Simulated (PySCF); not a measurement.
# C6MnN6 (-3): ligand-field states, spin distribution

Wanted: ligand-field states, spin distribution for C6MnN6 (-3) (`N#[C][Mn-3]([C]#N)([C]#N)([C]#N)([C]#N)[C]#N`).

Programs: PySCF 2.14.0, with routines of our own; each step states its level. All values are computed. Atoms count from 0.

### 1 The system as given

13 atoms, charge -3, states of the metal's open shell are computed; geometry from: GFN2-xTB.

### 2 Ligand-field states: state-averaged CASSCF in acetonitrile

The job: settings as JSON, then the geometry in Å.

```
{"job": {"kind": "lf", "basis": {"metal": "x2c-TZVPall", "ligand": "x2c-SVPall"}, "nevpt": true, "tol": 5, "solvent": "acetonitrile"}, "charge": -3, "metal": "Mn", "open_shell": "d4"}
Mn     0.000000     0.000000     0.000000
C      1.939102     0.001964     0.000110
N      3.101138     0.002689     0.000689
C     -1.934612     0.002557     0.000110
N     -3.096648     0.001832    -0.000469
C      0.001948     1.939117     0.000110
N      0.002673     3.101154    -0.000469
C      0.002541    -1.934596     0.000110
N      0.001816    -3.096633     0.000689
C      0.003429     0.005404     1.936964
N      0.005042     0.007870     3.098997
C      0.005388     0.003445    -1.936744
N      0.007854     0.005058    -3.098777
```

Level: state-averaged CASSCF of the metal d shell, SC-NEVPT2 on the averaged canonical orbitals, state-interaction spin-orbit coupling.

Command:

```
$ OMP_NUM_THREADS=1 python lf_run.py task.json out
```

This one command runs all jobs of the session in turn.

Log:

```text
basis functions 216, electrons 106, active (4e, 5o)
stage 1: DIIS on the effective Fock matrix, level shift 0.30
cycle   1  E = -1703.0713165687  dE = -1.703e+03  max|g| = 2.919e+00
cycle   2  E = -1708.4640646559  dE = -5.393e+00  max|g| = 1.587e+00
cycle   3  E = -1710.4302490414  dE = -1.966e+00  max|g| = 1.242e+00
cycle   4  E = -1710.9301007694  dE = -4.999e-01  max|g| = 3.656e-01
cycle   5  E = -1711.0616845900  dE = -1.316e-01  max|g| = 7.494e-02
cycle   6  E = -1711.0761013616  dE = -1.442e-02  max|g| = 5.421e-02
cycle   7  E = -1711.0828189092  dE = -6.718e-03  max|g| = 2.178e-02
cycle   8  E = -1711.0837341819  dE = -9.153e-04  max|g| = 1.978e-02
cycle   9  E = -1711.0843331139  dE = -5.989e-04  max|g| = 1.510e-02
cycle  10  E = -1711.0845376212  dE = -2.045e-04  max|g| = 2.450e-03
cycle  11  E = -1711.0845435459  dE = -5.925e-06  max|g| = 4.502e-03
cycle  12  E = -1711.0845236433  dE =  1.990e-05  max|g| = 6.658e-03
cycle  13  E = -1711.0845212335  dE =  2.410e-06  max|g| = 6.743e-03
cycle  14  E = -1711.0845292163  dE = -7.983e-06  max|g| = 5.594e-03
cycle  15  E = -1711.0845316286  dE = -2.412e-06  max|g| = 5.803e-03
cycle  16  E = -1711.0845327592  dE = -1.131e-06  max|g| = 4.858e-03
cycle  17  E = -1711.0845324643  dE =  2.949e-07  max|g| = 3.731e-03
cycle  18  E = -1711.0845300079  dE =  2.456e-06  max|g| = 3.431e-03
cycle  19  E = -1711.0845148819  dE =  1.513e-05  max|g| = 4.904e-03
cycle  20  E = -1711.0844986612  dE =  1.622e-05  max|g| = 5.961e-03
cycle  21  E = -1711.0844408986  dE =  5.776e-05  max|g| = 6.820e-03
cycle  22  E = -1711.0843021112  dE =  1.388e-04  max|g| = 9.748e-03
cycle  23  E = -1711.0839359031  dE =  3.662e-04  max|g| = 2.167e-02
cycle  24  E = -1711.0828315363  dE =  1.104e-03  max|g| = 3.309e-02
cycle  25  E = -1711.0796771377  dE =  3.154e-03  max|g| = 5.402e-02
stage 2: quasi-Newton rotations from the point of smallest gradient
cycle  27  E = -1711.0845650585  dE = -2.744e-05  max|g| = 7.007e-04
cycle  28  E = -1711.0845670397  dE = -1.981e-06  max|g| = 1.852e-04
cycle  29  E = -1711.0845671120  dE = -7.232e-08  max|g| = 2.587e-04
cycle  30  E = -1711.0845671630  dE = -5.095e-08  max|g| = 2.110e-05
cycle  31  E = -1711.0845671645  dE = -1.536e-09  max|g| = 1.286e-05
cycle  32  E = -1711.0845671649  dE = -3.579e-10  max|g| = 3.743e-06
converged average energy = -1711.0845671649

 mult deg   label        CASSCF/cm-1   NEVPT2/cm-1
   3   3   3T1g                2.4           2.4
   1   2   1T2g            11331.4       10344.3
   1   1   1T2g            11338.4       10348.6
   1   2   1Eg             12793.6       11880.1
   5   2   5Eg              7051.2       18490.0
   1   1   1A1             23873.9       23107.7
   3   2   3Eg             25594.8       35736.1
   3   3   3T1g            28027.1       37396.9
   3   3   3T2g            29031.6       38171.4
   3   1   3A1             30742.2       39245.5
   3   1   3B2             31829.4       40845.5
   3   2   3Eg             33960.2       41727.0
   1   3   1T2g            36496.1       45339.1
   1   1   1B2             36633.7       45976.7
   1   3   1T1g            39223.5       47508.8
   1   2   1Eg             41516.3       48918.0
   3   2   3T2g            46864.5       52934.1
   3   1   3T2g            46873.6       52936.3
   3   3   3T1g            45578.3       53859.2
   1   1   1A1             53480.3       55197.8
   5   3   5T2g            38866.6       58361.2
   1   2   1T1g            56683.7       61815.2
   1   1   1T1g            56689.4       61820.9
   1   2   1T2g            58482.3       63576.8
   1   1   1T2g            58490.3       63580.6
   3   3   3T1g            57112.3       74582.8
   3   3   3T2g            58588.7       75432.7
   3   2   3Eg             63252.0       79106.2
   3   3   3T2g            63835.1       79620.3
   3   2   3T1g            67759.8       81022.4
   3   1   3T1g            67766.0       81027.7
   1   2   1Eg             67070.9       82776.2
   1   3   1T2g            65497.9       82810.3
   1   1   1A1             68860.8       83652.1
   1   3   1T2g            75927.1       90060.6
   1   1   1B2             77598.2       91004.4
   1   3   1T1g            78612.7       91330.2
   3   1   3T1g            80830.2       93725.5
   3   2   3T1g            80822.7       93735.0
   3   1   3B2             85559.1       95919.0
   1   2   1Eg             89259.6      100054.2
   1   1   1T2g           100044.2      106758.0
   1   2   1T2g           100038.1      106780.2
   3   1   3T1g            95810.5      115115.1
   3   2   3T1g            95819.4      115127.4
   1   2   1Eg            111750.2      116155.7
   1   2   1T1g           100244.8      121737.3
   1   1   1T1g           100234.9      121747.3
   3   1   3T2g           102672.5      122130.1
   3   2   3T2g           102684.7      122141.6
   1   1   1A1            116193.1      127135.8
   1   1   1T2g           116903.7      133488.9
   1   2   1T2g           116927.5      133503.3
   1   1   1A1            143556.0      159212.4

spin-orbit levels / cm-1
      0.00  x1  3T1g 1.00
    157.74  x1  3T1g 1.00
    157.87  x1  3T1g 1.00
    159.37  x1  3T1g 1.00
    441.12  x1  3T1g 1.00
    442.26  x1  3T1g 1.00
    442.49  x1  3T1g 1.00
    444.25  x1  3T1g 1.00
    444.35  x1  3T1g 1.00
  10650.59  x1  1T2g 1.00
  10650.94  x1  1T2g 1.00
  10655.03  x1  1T2g 1.00
  12184.62  x1  1Eg 1.00
  12184.82  x1  1Eg 1.00
  18796.71  x1  5Eg 1.00
  18798.11  x1  5Eg 1.00
  18798.19  x1  5Eg 1.00
  18798.65  x1  5Eg 1.00
  18799.90  x1  5Eg 1.00
  18799.95  x1  5Eg 1.00
  18801.21  x1  5Eg 1.00
  18801.65  x1  5Eg 1.00
  18801.76  x1  5Eg 1.00
  18803.14  x1  5Eg 1.00
  23419.92  x1  1A1 1.00
  36035.37  x1  3Eg 1.00
  36035.45  x1  3Eg 1.00
  36035.73  x1  3Eg 1.00
  36043.07  x1  3Eg 1.00
  36043.32  x1  3Eg 1.00
```

Run time: 43 s. Hardware: 1 thread of Arm Neoverse V2, shared host; peak memory 0.61 GiB.

Warnings kept with the result: strongly covalent, metal-shell active space is small for this complex.

In short:

```csv
quantity,value
spin-orbit constant ζ,312 cm⁻¹
```

Powder susceptibility:

```
T (K)  χT (cm³ K/mol)  μ(eff)
    2           0.040    0.56
    5           0.099    0.89
   10           0.198    1.26
   20           0.395    1.78
   30           0.592    2.18
   50           0.957    2.77
   75           1.284    3.20
  100           1.470    3.43
  150           1.618    3.60
  200           1.644    3.63
  250           1.630    3.61
  300           1.604    3.58
```

### 3 Spin distribution: unrestricted DFT, spin states

The job, as its differences from that of step 2:

```diff
@@ -1,2 +1,2 @@
-{"job": {"kind": "lf", "basis": {"metal": "x2c-TZVPall", "ligand": "x2c-SVPall"}, "nevpt": true, "tol": 5, "solvent": "acetonitrile"}, "charge": -3, "metal": "Mn", "open_shell": "d4"}
+{"job": {"kind": "spin", "xc": "PBE0"}, "charge": -3, "metal": "Mn", "open_shell": "d4"}
 Mn     0.000000     0.000000     0.000000
```

Method: unrestricted DFT energies of the spin multiplicities at one geometry, beside CASSCF and NEVPT2 of the metal shell.

Log:

```text
multiplicity 5
final grid: 146456 points
cycle   1  E = -1714.9603681518  dE = -5.638e-02  |g| = 2.732e-01  |ddm| = 8.567e-01
cycle   2  E = -1714.7596554068  dE =  2.007e-01  |g| = 8.404e-01  |ddm| = 8.929e-01
cycle   3  E = -1714.9866470899  dE = -2.270e-01  |g| = 4.197e-02  |ddm| = 6.102e-01
cycle   4  E = -1714.9872429200  dE = -5.958e-04  |g| = 2.661e-02  |ddm| = 6.208e-02
cycle   5  E = -1714.9875711322  dE = -3.282e-04  |g| = 9.121e-03  |ddm| = 2.589e-02
cycle   6  E = -1714.9876543184  dE = -8.319e-05  |g| = 3.821e-03  |ddm| = 1.559e-02
cycle   7  E = -1714.9876738217  dE = -1.950e-05  |g| = 4.134e-03  |ddm| = 8.446e-03
cycle   8  E = -1714.9876911157  dE = -1.729e-05  |g| = 8.015e-04  |ddm| = 7.887e-03
cycle   9  E = -1714.9876928148  dE = -1.699e-06  |g| = 3.635e-04  |ddm| = 3.011e-03
cycle  10  E = -1714.9876930301  dE = -2.154e-07  |g| = 1.254e-04  |ddm| = 1.066e-03
converged SCF energy = -1714.9876930301
multiplicity 3
final grid: 146456 points
cycle   1  E = -1715.0643913639  dE = -9.221e-02  |g| = 1.330e-01  |ddm| = 8.472e-01
cycle   2  E = -1715.0040264610  dE =  6.036e-02  |g| = 4.773e-01  |ddm| = 4.283e-01
cycle   3  E = -1715.0749580962  dE = -7.093e-02  |g| = 5.008e-02  |ddm| = 2.453e-01
cycle   4  E = -1715.0757472289  dE = -7.891e-04  |g| = 3.611e-02  |ddm| = 7.064e-02
cycle   5  E = -1715.0762728403  dE = -5.256e-04  |g| = 1.134e-02  |ddm| = 2.983e-02
cycle   6  E = -1715.0764071108  dE = -1.343e-04  |g| = 3.533e-03  |ddm| = 2.001e-02
cycle   7  E = -1715.0764203401  dE = -1.323e-05  |g| = 3.284e-03  |ddm| = 6.411e-03
cycle   8  E = -1715.0764318472  dE = -1.151e-05  |g| = 9.288e-04  |ddm| = 5.472e-03
cycle   9  E = -1715.0764344631  dE = -2.616e-06  |g| = 5.095e-04  |ddm| = 3.876e-03
cycle  10  E = -1715.0764347785  dE = -3.154e-07  |g| = 1.844e-04  |ddm| = 1.074e-03
converged SCF energy = -1715.0764347785
multiplicity 1
final grid: 146456 points
cycle   1  E = -1715.0050667176  dE = -1.177e-01  |g| = 1.172e-01  |ddm| = 8.750e-01
cycle   2  E = -1714.9845150887  dE =  2.055e-02  |g| = 2.872e-01  |ddm| = 3.633e-01
cycle   3  E = -1715.0117799501  dE = -2.726e-02  |g| = 1.141e-01  |ddm| = 1.952e-01
cycle   4  E = -1715.0142947503  dE = -2.515e-03  |g| = 6.205e-02  |ddm| = 8.345e-02
cycle   5  E = -1715.0155499549  dE = -1.255e-03  |g| = 8.612e-03  |ddm| = 3.993e-02
cycle   6  E = -1715.0156017305  dE = -5.178e-05  |g| = 1.705e-03  |ddm| = 1.430e-02
cycle   7  E = -1715.0156033929  dE = -1.662e-06  |g| = 9.218e-04  |ddm| = 2.755e-03
cycle   8  E = -1715.0156037856  dE = -3.928e-07  |g| = 4.026e-04  |ddm| = 8.317e-04
converged SCF energy = -1715.0156037856
```

Wall time 2.3 min (1 thread of Arm Neoverse V2, shared host); peak memory 0.97 GiB.

### 4 Ligand-field states: state-averaged CASSCF (avg hs) in acetonitrile

The job, as its differences from that of step 3:

```diff
@@ -1,2 +1,2 @@
-{"job": {"kind": "spin", "xc": "PBE0"}, "charge": -3, "metal": "Mn", "open_shell": "d4"}
+{"job": {"kind": "lf", "basis": {"metal": "x2c-TZVPall", "ligand": "x2c-SVPall"}, "nevpt": true, "tol": 5, "solvent": "acetonitrile", "avg": "hs"}, "charge": -3, "metal": "Mn", "open_shell": "d4"}
 Mn     0.000000     0.000000     0.000000
```

Level: state-averaged CASSCF of the metal d shell, SC-NEVPT2 on the averaged canonical orbitals, state-interaction spin-orbit coupling.

Log:

```text
basis functions 216, electrons 106, active (4e, 5o)
stage 1: DIIS on the effective Fock matrix, level shift 0.30
cycle   1  E = -1703.1785656472  dE = -1.703e+03  max|g| = 2.919e+00
cycle   2  E = -1708.6504480178  dE = -5.472e+00  max|g| = 1.620e+00
cycle   3  E = -1710.7401631898  dE = -2.090e+00  max|g| = 1.121e+00
cycle   4  E = -1711.0819870046  dE = -3.418e-01  max|g| = 3.033e-01
cycle   5  E = -1711.1876401858  dE = -1.057e-01  max|g| = 1.069e-01
cycle   6  E = -1711.2061648915  dE = -1.852e-02  max|g| = 5.426e-02
cycle   7  E = -1711.2067362776  dE = -5.714e-04  max|g| = 7.127e-02
cycle   8  E = -1711.2078606069  dE = -1.124e-03  max|g| = 6.973e-02
cycle   9  E = -1711.2015641878  dE =  6.296e-03  max|g| = 1.186e-01
cycle  10  E = -1711.1797722703  dE =  2.179e-02  max|g| = 2.003e-01
cycle  11  E = -1711.0086577309  dE =  1.711e-01  max|g| = 4.509e-01
cycle  12  E = -1710.2875844637  dE =  7.211e-01  max|g| = 1.090e+00
cycle  13  E = -1708.9831445123  dE =  1.304e+00  max|g| = 1.593e+00
cycle  14  E = -1707.8721474094  dE =  1.111e+00  max|g| = 1.645e+00
cycle  15  E = -1707.3550350150  dE =  5.171e-01  max|g| = 1.544e+00
stage 2: quasi-Newton rotations from the point of smallest gradient
cycle  17  E = -1711.2110473731  dE = -4.882e-03  max|g| = 7.708e-02
cycle  18  E = -1711.2148245293  dE = -3.777e-03  max|g| = 7.158e-03
cycle  19  E = -1711.2149638090  dE = -1.393e-04  max|g| = 3.926e-03
cycle  20  E = -1711.2149969297  dE = -3.312e-05  max|g| = 1.084e-03
cycle  21  E = -1711.2150002491  dE = -3.319e-06  max|g| = 2.489e-04
cycle  22  E = -1711.2150004869  dE = -2.378e-07  max|g| = 1.215e-04
cycle  23  E = -1711.2150005534  dE = -6.658e-08  max|g| = 4.456e-05
cycle  24  E = -1711.2150005637  dE = -1.023e-08  max|g| = 1.857e-05
cycle  25  E = -1711.2150005671  dE = -3.464e-09  max|g| = 6.692e-06
converged average energy = -1711.2150005671

 mult deg   label        CASSCF/cm-1   NEVPT2/cm-1
   3   3   3T1g                2.2           2.2
   1   2   1T2g            11898.6       10620.5
   1   1   1T2g            11905.8       10624.9
   1   2   1Eg             13453.6       12312.8
   5   2   5Eg              5538.9       15510.7
   1   1   1A1             24670.4       23206.2
   3   2   3Eg             25479.9       33575.0
   3   3   3T1g            27801.3       35163.7
   3   3   3T2g            28871.2       35962.4
   3   1   3A1             30716.3       37058.0
   3   1   3B2             31783.8       38617.5
   3   2   3Eg             34275.2       39628.1
   1   3   1T2g            36936.9       43476.7
   1   1   1B2             37039.5       44155.4
   1   3   1T1g            39813.1       45695.1
   1   2   1Eg             42331.6       47181.5
   3   2   3T2g            47530.2       51169.3
   3   1   3T2g            47540.2       51173.1
   3   3   3T1g            45927.8       51933.2
   5   3   5T2g            37097.1       53511.5
   1   1   1A1             55356.2       54398.4
   1   2   1T1g            58227.9       60478.2
   1   1   1T1g            58233.7       60484.4
   1   2   1T2g            60011.3       62185.0
   1   1   1T2g            60019.8       62189.6
   3   3   3T1g            56655.3       70514.2
   3   3   3T2g            58457.6       71346.4
   3   2   3Eg             63192.0       75039.7
   3   3   3T2g            63838.1       75733.9
   3   2   3T1g            68281.0       77494.3
   3   1   3T1g            68287.3       77500.1
   1   2   1Eg             67216.3       79008.7
   1   3   1T2g            65721.6       79116.5
   1   1   1A1             69168.9       79850.0
   1   3   1T2g            76857.2       86672.2
   1   1   1B2             78482.2       87506.7
   1   3   1T1g            79615.4       88017.1
   3   2   3T1g            81703.0       90365.7
   3   1   3T1g            81712.0       90372.7
   3   1   3B2             86944.2       92594.3
   1   2   1Eg             90919.0       96999.4
   1   1   1T2g           102607.7      104290.7
   1   2   1T2g           102600.6      104296.8
   3   1   3T1g            96091.1      109448.4
   3   2   3T1g            96100.4      109457.2
   1   2   1Eg            114832.0      113621.3
   1   1   1T1g           100530.7      116434.2
   1   2   1T1g           100541.0      116442.2
   3   1   3T2g           103068.6      116817.7
   3   2   3T2g           103081.1      116834.2
   1   1   1A1            117836.1      125576.3
   1   1   1T2g           118564.0      128594.3
   1   2   1T2g           118589.7      128622.5
   1   1   1A1            145814.4      152100.8

spin-orbit levels / cm-1
      0.00  x1  3T1g 1.00
    166.36  x1  3T1g 1.00
    166.50  x1  3T1g 1.00
    167.89  x1  3T1g 1.00
    463.44  x1  3T1g 1.00
    464.40  x1  3T1g 1.00
    464.60  x1  3T1g 1.00
    466.26  x1  3T1g 1.00
    466.33  x1  3T1g 1.00
  10943.23  x1  1T2g 1.00
  10943.59  x1  1T2g 1.00
  10947.78  x1  1T2g 1.00
  12633.66  x1  1Eg 1.00
  12633.84  x1  1Eg 1.00
  15835.34  x1  5Eg 1.00
  15837.38  x1  5Eg 1.00
  15837.46  x1  5Eg 1.00
  15837.91  x1  5Eg 1.00
  15839.81  x1  5Eg 1.00
  15839.85  x1  5Eg 1.00
  15841.74  x1  5Eg 1.00
  15842.18  x1  5Eg 1.00
  15842.29  x1  5Eg 1.00
  15844.29  x1  5Eg 1.00
  23535.16  x1  1A1 1.00
  33891.16  x1  3Eg 1.00
  33891.24  x1  3Eg 1.00
  33891.51  x1  3Eg 1.00
  33899.96  x1  3Eg 1.00
  33900.21  x1  3Eg 1.00
```

Run time: 36 s. Hardware: 1 thread of Arm Neoverse V2, shared host; peak memory 0.71 GiB.

Warnings kept with the result: strongly covalent, metal-shell active space is small for this complex.

In short:

| quantity | value |
| --- | --- |
| spin-orbit constant ζ | 328 cm⁻¹ |

Powder susceptibility:

```
T (K)  χT (cm³ K/mol)  μ(eff)
    2           0.038    0.55
   20           0.378    1.74
  100           1.451    3.41
  300           1.624    3.60
```

(Part 1 of 2 ends here.)
